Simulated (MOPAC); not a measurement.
# C2H7BS (SMILES CB(C)S) at AM1

What is the adiabatic ionisation energy of C2H7BS at AM1? 

Program for the calculation: MOPAC 23.2.5.

5 further runs of the same task are left out: 1 that didn't finish, 4 set aside as unsound or not needed.

## 1. Starting point

The species is C2H7BS (11 atoms), meant as a singlet with charge 0. SMILES: `CB(C)S`. All atoms were displaced at random from a relaxed shape. The run starts from this shape.

Bond lengths: C1–B2 1.566 Å, B2–C3 1.552 Å, B2–S4 1.786 Å, C1–H5 1.098 Å, C1–H6 1.109 Å, C1–H7 1.083 Å, C3–H8 1.098 Å, C3–H9 1.102 Å, C3–H10 1.095 Å, S4–H11 1.320 Å. Some angles: C1–B2–C3 120.3°, C1–B2–S4 121.7°, C3–B2–S4 117.9°, B2–C1–H5 111.0°, B2–C1–H6 109.9°, B2–C1–H7 114.4°, B2–C3–H8 114.5°, B2–C3–H9 109.4°, B2–C3–H10 112.1°, B2–S4–H11 99.9°.

## 2. A structure relaxation at AM1

mol.mop

```
AM1 SINGLET GNORM=0.01 DISP BONDS CYCLES=300 CHARGE=0 GRADIENTS AUX(PRECISION=9) THREADS=1
optimise of C2H7BS

C      0.063585     0.973480    -0.894732
B     -0.154925    -0.316271    -0.033167
C      0.490430    -0.438021     1.372980
S     -1.221064    -1.639807    -0.580926
H      1.107159     1.311494    -0.840443
H     -0.531300     1.811374    -0.477926
H     -0.186890     0.859009    -1.941998
H      0.138068    -1.294643     1.963344
H      1.581352    -0.555003     1.265785
H      0.338058     0.463506     1.976362
H     -1.533664    -1.197450    -1.784648
```

On the command line:

```
mopac mol.mop
```

mol.out:

```text
MOPAC v23.2.5
AM1 CALCULATION RESULTS

 *  AM1        - The AM1 Hamiltonian to be used
 *  SINGLET    - SPIN STATE DEFINED AS A SINGLET
 *
 *
 *
 *                 CHARGE ON SYSTEM = 0
 *
 *
 *
 *  THREADS=1  - MULTI-THREADING NOT USED
 *  CYCLES=    - DO A MAXIMUM OF 300 STEPS
 *  GNORM      - EXIT WHEN GRADIENT NORM DROPS BELOW 0.010
 *  AUX        - OUTPUT AUXILIARY INFORMATION
 *  GRADIENTS  - ALL GRADIENTS TO BE PRINTED
 *  DISP       - PRINT DISPERSION AND HYDROGEN BOND ENERGIES
 *  BONDS      - FINAL BOND-ORDER MATRIX TO BE PRINTED
AM1 SINGLET GNORM=0.01 DISP BONDS CYCLES=300 CHARGE=0 GRADIENTS AUX(PRECISION=9) THREADS=1
 optimise of C2H7BS

   ATOM   CHEMICAL          X               Y               Z
  NUMBER   SYMBOL      (ANGSTROMS)     (ANGSTROMS)     (ANGSTROMS)

     1       C          0.06358500  *   0.97348000  *  -0.89473200  *
     2       B         -0.15492500  *  -0.31627100  *  -0.03316700  *
     3       C          0.49043000  *  -0.43802100  *   1.37298000  *
     4       S         -1.22106400  *  -1.63980700  *  -0.58092600  *
     5       H          1.10715900  *   1.31149400  *  -0.84044300  *
     6       H         -0.53130000  *   1.81137400  *  -0.47792600  *
     7       H         -0.18689000  *   0.85900900  *  -1.94199800  *
     8       H          0.13806800  *  -1.29464300  *   1.96334400  *
     9       H          1.58135200  *  -0.55500300  *   1.26578500  *
    10       H          0.33805800  *   0.46350600  *   1.97636200  *
    11       H         -1.53366400  *  -1.19745000  *  -1.78464800  *

          CARTESIAN COORDINATES

    NO.       ATOM           X           Y           Z

     1         C          0.0636      0.9735     -0.8947
     2         B         -0.1549     -0.3163     -0.0332
     3         C          0.4904     -0.4380      1.3730
     4         S         -1.2211     -1.6398     -0.5809
     5         H          1.1072      1.3115     -0.8404
     6         H         -0.5313      1.8114     -0.4779
     7         H         -0.1869      0.8590     -1.9420
     8         H          0.1381     -1.2946      1.9633
     9         H          1.5814     -0.5550      1.2658
    10         H          0.3381      0.4635      1.9764
    11         H         -1.5337     -1.1974     -1.7846

           Empirical Formula: C2 H7 B S  =    11 atoms

      MOLECULAR POINT GROUP   :   C1

 SINGLET STATE CALCULATION

      RHF CALCULATION, NO. OF DOUBLY OCCUPIED LEVELS = 12

          Geometry optimization using EF

          DIAGONAL MATRIX USED AS START HESSIAN

 CYCLE:     1 TIME:   0.004 TIME LEFT:  2.00D  GRAD.:    61.214 HEAT: -28.26366
 CYCLE:     2 TIME:   0.004 TIME LEFT:  2.00D  GRAD.:    40.916 HEAT: -29.51485
 CYCLE:     3 TIME:   0.004 TIME LEFT:  2.00D  GRAD.:    36.244 HEAT: -30.66319
 CYCLE:     4 TIME:   0.004 TIME LEFT:  2.00D  GRAD.:    39.620 HEAT: -31.11829
 CYCLE:     5 TIME:   0.000 TIME LEFT:  2.00D  GRAD.:    28.175 HEAT: -31.54801
 CYCLE:     6 TIME:   0.004 TIME LEFT:  2.00D  GRAD.:    24.090 HEAT: -31.82978
 CYCLE:     7 TIME:   0.000 TIME LEFT:  2.00D  GRAD.:    26.151 HEAT: -31.83443
 CYCLE:     8 TIME:   0.004 TIME LEFT:  2.00D  GRAD.:    15.122 HEAT: -31.99823
 CYCLE:     9 TIME:   0.000 TIME LEFT:  2.00D  GRAD.:     5.277 HEAT: -32.06482
 CYCLE:    10 TIME:   0.004 TIME LEFT:  2.00D  GRAD.:     3.339 HEAT: -32.07848
[... 115 lines of further cycles ...]
 CYCLE:   126 TIME:   0.004 TIME LEFT:  2.00D  GRAD.:     0.022 HEAT: -32.13847
 CYCLE:   127 TIME:   0.000 TIME LEFT:  2.00D  GRAD.:     0.027 HEAT: -32.13844
 CYCLE:   128 TIME:   0.004 TIME LEFT:  2.00D  GRAD.:     0.035 HEAT: -32.13840
 CYCLE:   129 TIME:   0.000 TIME LEFT:  2.00D  GRAD.:     0.047 HEAT: -32.13822
 CYCLE:   130 TIME:   0.004 TIME LEFT:  2.00D  GRAD.:     0.029 HEAT: -32.13819
 CYCLE:   131 TIME:   0.000 TIME LEFT:  2.00D  GRAD.:     0.067 HEAT: -32.13823
 CYCLE:   132 TIME:   0.004 TIME LEFT:  2.00D  GRAD.:     0.417 HEAT: -32.13816
 CYCLE:   133 TIME:   0.000 TIME LEFT:  2.00D  GRAD.:     0.075 HEAT: -32.13835
 CYCLE:   134 TIME:   0.004 TIME LEFT:  2.00D  GRAD.:     0.059 HEAT: -32.13839
 CYCLE:   135 TIME:   0.000 TIME LEFT:  2.00D  GRAD.:     0.084 HEAT: -32.13838

 HEAT OF FORMATION IS ESSENTIALLY STATIONARY

 -------------------------------------------------------------------------------
 AM1 SINGLET GNORM=0.01 DISP BONDS CYCLES=300 CHARGE=0 GRADIENTS AUX(PRECISION=9) THREADS=1
 optimise of C2H7BS

     GEOMETRY OPTIMISED USING EIGENVECTOR FOLLOWING (EF).
     SCF FIELD WAS ACHIEVED

                              AM1 CALCULATION

          FINAL HEAT OF FORMATION =        -32.13838 KCAL/MOL =    -134.46697 KJ/MOL

          TOTAL ENERGY            =     -14243.34856 KCAL/MOL = ELECTRONIC ENERGY + CORE-CORE REPULSION
          ENERGY OF ATOMS         =      14211.21019 KCAL/MOL
                              SUM =        -32.13838 KCAL/MOL
          DISPERSION ENERGY       =          0.00000 KCAL/MOL
                              SUM =        -32.13838 KCAL/MOL = FINAL HEAT OF FORMATION

          TOTAL ENERGY            =       -617.65005 EV
          ELECTRONIC ENERGY       =      -2024.99921 EV
          CORE-CORE REPULSION     =       1407.34916 EV
          COSMO AREA              =        118.94 SQUARE ANGSTROMS
          COSMO VOLUME            =        107.00 CUBIC ANGSTROMS

          GRADIENT NORM           =          0.08420          =       0.02539 PER ATOM
          IONIZATION POTENTIAL    =          9.926384 EV
          HOMO LUMO ENERGIES (EV) =         -9.926  0.969
          NO. OF FILLED LEVELS    =         12
          MOLECULAR WEIGHT        =         73.9473         POINT GROUP:  Cs

          MOLECULAR DIMENSIONS (Angstroms)

            Atom       Atom       Distance
            H     8    H     7     4.40488
            H    11    H     9     3.59006
            H     6    H     9     1.76438

          SCF CALCULATIONS        =        151

          WALL-CLOCK TIME         =      0.289 SECONDS
          COMPUTATION TIME        =      0.278 SECONDS

       FINAL  POINT  AND  DERIVATIVES

   PARAMETER     ATOM    TYPE            VALUE        GRADIENT
      1          1  C    CARTESIAN X     0.085704      0.012742  KCAL/ANGSTROM
      2          1  C    CARTESIAN Y     0.958604     -0.028575  KCAL/ANGSTROM
      3          1  C    CARTESIAN Z    -0.885210     -0.010382  KCAL/ANGSTROM
      4          2  B    CARTESIAN X    -0.177944      0.000561  KCAL/ANGSTROM
      5          2  B    CARTESIAN Y    -0.295324      0.005686  KCAL/ANGSTROM
      6          2  B    CARTESIAN Z    -0.040065     -0.003137  KCAL/ANGSTROM
      7          3  C    CARTESIAN X     0.448359      0.015789  KCAL/ANGSTROM
      8          3  C    CARTESIAN Y    -0.426164      0.022458  KCAL/ANGSTROM
      9          3  C    CARTESIAN Z     1.355253      0.000071  KCAL/ANGSTROM
     10          4  S    CARTESIAN X    -1.168371     -0.015484  KCAL/ANGSTROM
     11          4  S    CARTESIAN Y    -1.627678      0.019550  KCAL/ANGSTROM
     12          4  S    CARTESIAN Z    -0.558249      0.009882  KCAL/ANGSTROM
     13          5  H    CARTESIAN X     1.186188      0.032525  KCAL/ANGSTROM
     14          5  H    CARTESIAN Y     1.041972     -0.000076  KCAL/ANGSTROM
     15          5  H    CARTESIAN Z    -1.020821     -0.009376  KCAL/ANGSTROM
     16          6  H    CARTESIAN X    -0.287594     -0.021288  KCAL/ANGSTROM
     17          6  H    CARTESIAN Y     1.831378      0.029503  KCAL/ANGSTROM
     18          6  H    CARTESIAN Z    -0.305927      0.012703  KCAL/ANGSTROM
     19          7  H    CARTESIAN X    -0.416870     -0.010877  KCAL/ANGSTROM
     20          7  H    CARTESIAN Y     0.914745     -0.004483  KCAL/ANGSTROM
     21          7  H    CARTESIAN Z    -1.872790     -0.014232  KCAL/ANGSTROM
     22          8  H    CARTESIAN X     0.169106     -0.001569  KCAL/ANGSTROM
     23          8  H    CARTESIAN Y    -1.385770      0.004552  KCAL/ANGSTROM
     24          8  H    CARTESIAN Z     1.837630      0.009946  KCAL/ANGSTROM
     25          9  H    CARTESIAN X     1.551440     -0.015546  KCAL/ANGSTROM
     26          9  H    CARTESIAN Y    -0.364451     -0.016140  KCAL/ANGSTROM
     27          9  H    CARTESIAN Z     1.233184     -0.001770  KCAL/ANGSTROM
     28         10  H    CARTESIAN X     0.085883     -0.007005  KCAL/ANGSTROM
     29         10  H    CARTESIAN Y     0.429758     -0.020468  KCAL/ANGSTROM
     30         10  H    CARTESIAN Z     1.964848     -0.005573  KCAL/ANGSTROM
     31         11  H    CARTESIAN X    -1.528291      0.010153  KCAL/ANGSTROM
     32         11  H    CARTESIAN Y    -1.195932     -0.012007  KCAL/ANGSTROM
     33         11  H    CARTESIAN Z    -1.752629      0.011869  KCAL/ANGSTROM

   ATOM   CHEMICAL          X               Y               Z
  NUMBER   SYMBOL      (ANGSTROMS)     (ANGSTROMS)     (ANGSTROMS)

     1       C          0.08570364  *   0.95860421  *  -0.88520986  *
     2       B         -0.17794381  *  -0.29532405  *  -0.04006533  *
     3       C          0.44835873  *  -0.42616446  *   1.35525262  *
     4       S         -1.16837087  *  -1.62767768  *  -0.55824877  *
     5       H          1.18618800  *   1.04197220  *  -1.02082110  *
     6       H         -0.28759367  *   1.83137823  *  -0.30592680  *
     7       H         -0.41687028  *   0.91474477  *  -1.87279047  *
     8       H          0.16910563  *  -1.38576969  *   1.83763050  *
     9       H          1.55143979  *  -0.36445059  *   1.23318415  *
    10       H          0.08588281  *   0.42975844  *   1.96484822  *
    11       H         -1.52829094  *  -1.19593218  *  -1.75262947  *

                             CARTESIAN COORDINATES

   1    C        0.085703639     0.958604210    -0.885209861
   2    B       -0.177943810    -0.295324053    -0.040065330
   3    C        0.448358729    -0.426164465     1.355252624
   4    S       -1.168370871    -1.627677679    -0.558248772
   5    H        1.186187997     1.041972203    -1.020821104
   6    H       -0.287593667     1.831378229    -0.305926805
   7    H       -0.416870284     0.914744768    -1.872790471
   8    H        0.169105630    -1.385769689     1.837630499
   9    H        1.551439792    -0.364450591     1.233184147
  10    H        0.085882815     0.429758441     1.964848218
  11    H       -1.528290944    -1.195932183    -1.752629467

           Empirical Formula: C2 H7 B S  =    11 atoms

      MOLECULAR POINT GROUP   :   Cs

                  EIGENVALUES
 -32.07380 -28.14101 -20.69790 -17.37730 -14.92598 -14.46114 -13.89820 -13.15350
 -12.52344 -11.59508 -10.84014  -9.92638   0.96864   1.25257   1.71238   3.85590
   4.45264   4.49480   4.73268   4.75856   4.87856   5.22038   5.82906

              NET ATOMIC CHARGES AND DIPOLE CONTRIBUTIONS

  ATOM NO.   TYPE          CHARGE      No. of ELECS.   s-Pop       p-Pop
    1          C          -0.313195        4.3132     1.23632     3.07687
    2          B           0.050340        2.9497     1.19995     1.74971
    3          C          -0.300860        4.3009     1.23329     3.06757
    4          S          -0.010504        6.0105     1.86494     4.14556
    5          H           0.097510        0.9025     0.90249
    6          H           0.097732        0.9023     0.90227
    7          H           0.072781        0.9272     0.92722
    8          H           0.088598        0.9114     0.91140
    9          H           0.093650        0.9064     0.90635
   10          H           0.093754        0.9062     0.90625
   11          H           0.030194        0.9698     0.96981
 DIPOLE           X         Y         Z       TOTAL
 POINT-CHG.     0.101     0.118     0.083     0.176
 HYBRID         0.370     1.311    -0.695     1.529
 SUM            0.471     1.429    -0.613     1.624

          ATOMIC ORBITAL ELECTRON POPULATIONS

     Atom    s        px        py        pz
    1  C   1.23632   1.02263   1.04199   1.01224
    2  B   1.19995   0.42678   0.63759   0.68534
    3  C   1.23329   1.01777   1.01956   1.03024
    4  S   1.86494   1.58758   1.35944   1.19854
    5  H   0.90249
    6  H   0.90227
    7  H   0.92722
    8  H   0.91140
    9  H   0.90635
   10  H   0.90625
   11  H   0.96981

          BONDING CONTRIBUTION OF EACH M.O.

  1.7026  1.7986  1.5947  1.6996  2.0219  2.1222  1.6069  2.0746  1.7117  2.0779
  1.3661  0.6501 -2.0691 -0.9657 -2.0969 -1.9141 -1.9102 -1.9162 -1.9824 -1.8298
 -1.9687 -1.9048 -1.8691

            (VALENCIES)   BOND ORDERS

     1  C     (3.941)     2  B 0.989     7  H 0.975     5  H 0.959     6  H 0.958     4  S 0.030     3  C 0.018

     2  B     (3.286)     4  S 1.227     1  C 0.989     3  C 0.988    10  H 0.019     9  H 0.018     6  H 0.018
                          5  H 0.018

     3  C     (3.944)     2  B 0.988     8  H 0.972     9  H 0.958    10  H 0.958     4  S 0.029     1  C 0.018
                         11  H 0.012

     4  S     (2.306)     2  B 1.227    11  H 0.979     1  C 0.030     3  C 0.029

     5  H     (0.990)     1  C 0.959     2  B 0.018

     6  H     (0.990)     1  C 0.958     2  B 0.018

     7  H     (0.995)     1  C 0.975

     8  H     (0.992)     3  C 0.972

     9  H     (0.991)     3  C 0.958     2  B 0.018

    10  H     (0.991)     3  C 0.958     2  B 0.019

    11  H     (0.999)     4  S 0.979     3  C 0.012

 *                    *
 * JOB ENDED NORMALLY *
 *                    *

 TOTAL JOB TIME:             0.29 SECONDS

 == MOPAC DONE ==
```

Run time: 0.34 s. Hardware: 1 thread of Intel Xeon Platinum 8259CL at 2.50GHz (Skylake/Cascade Lake), shared host.

Step by step:

```tsv
step	energy from the first frame kept (eV)	largest force (eV/Å)
0	0.0000	1.3372
6	-0.1548	0.7498
12	-0.1662	0.0272
18	-0.1665	0.0099
24	-0.1666	0.0058
30	-0.1667	0.0146
36	-0.1671	0.0106
42	-0.1672	0.0363
48	-0.1676	0.0196
54	-0.1678	0.0064
60	-0.1678	0.0045
66	-0.1678	0.0028
72	-0.1678	0.0020
78	-0.1678	0.0215
84	-0.1677	0.0629
90	-0.1679	0.0054
96	-0.1677	0.0663
102	-0.1680	0.0124
108	-0.1677	0.0484
114	-0.1680	0.0026
120	-0.1680	0.0010
126	-0.1680	0.0006
132	-0.1680	0.0018
134	-0.1680	0.0017
```

After the run. Bond lengths: C1–B2 1.535 Å, B2–C3 1.535 Å, B2–S4 1.739 Å, C1–H5 1.112 Å, C1–H6 1.112 Å, C1–H7 1.109 Å, C3–H8 1.110 Å, C3–H9 1.112 Å, C3–H10 1.112 Å, S4–H11 1.320 Å. Some angles: C1–B2–C3 120.0°, C1–B2–S4 124.0°, C3–B2–S4 116.0°, B2–C1–H5 107.4°, B2–C1–H6 107.3°, B2–C1–H7 112.3°, B2–C3–H8 111.5°, B2–C3–H9 107.5°, B2–C3–H10 107.4°, B2–S4–H11 100.0°.

(Part 1 of 2 ends here.)
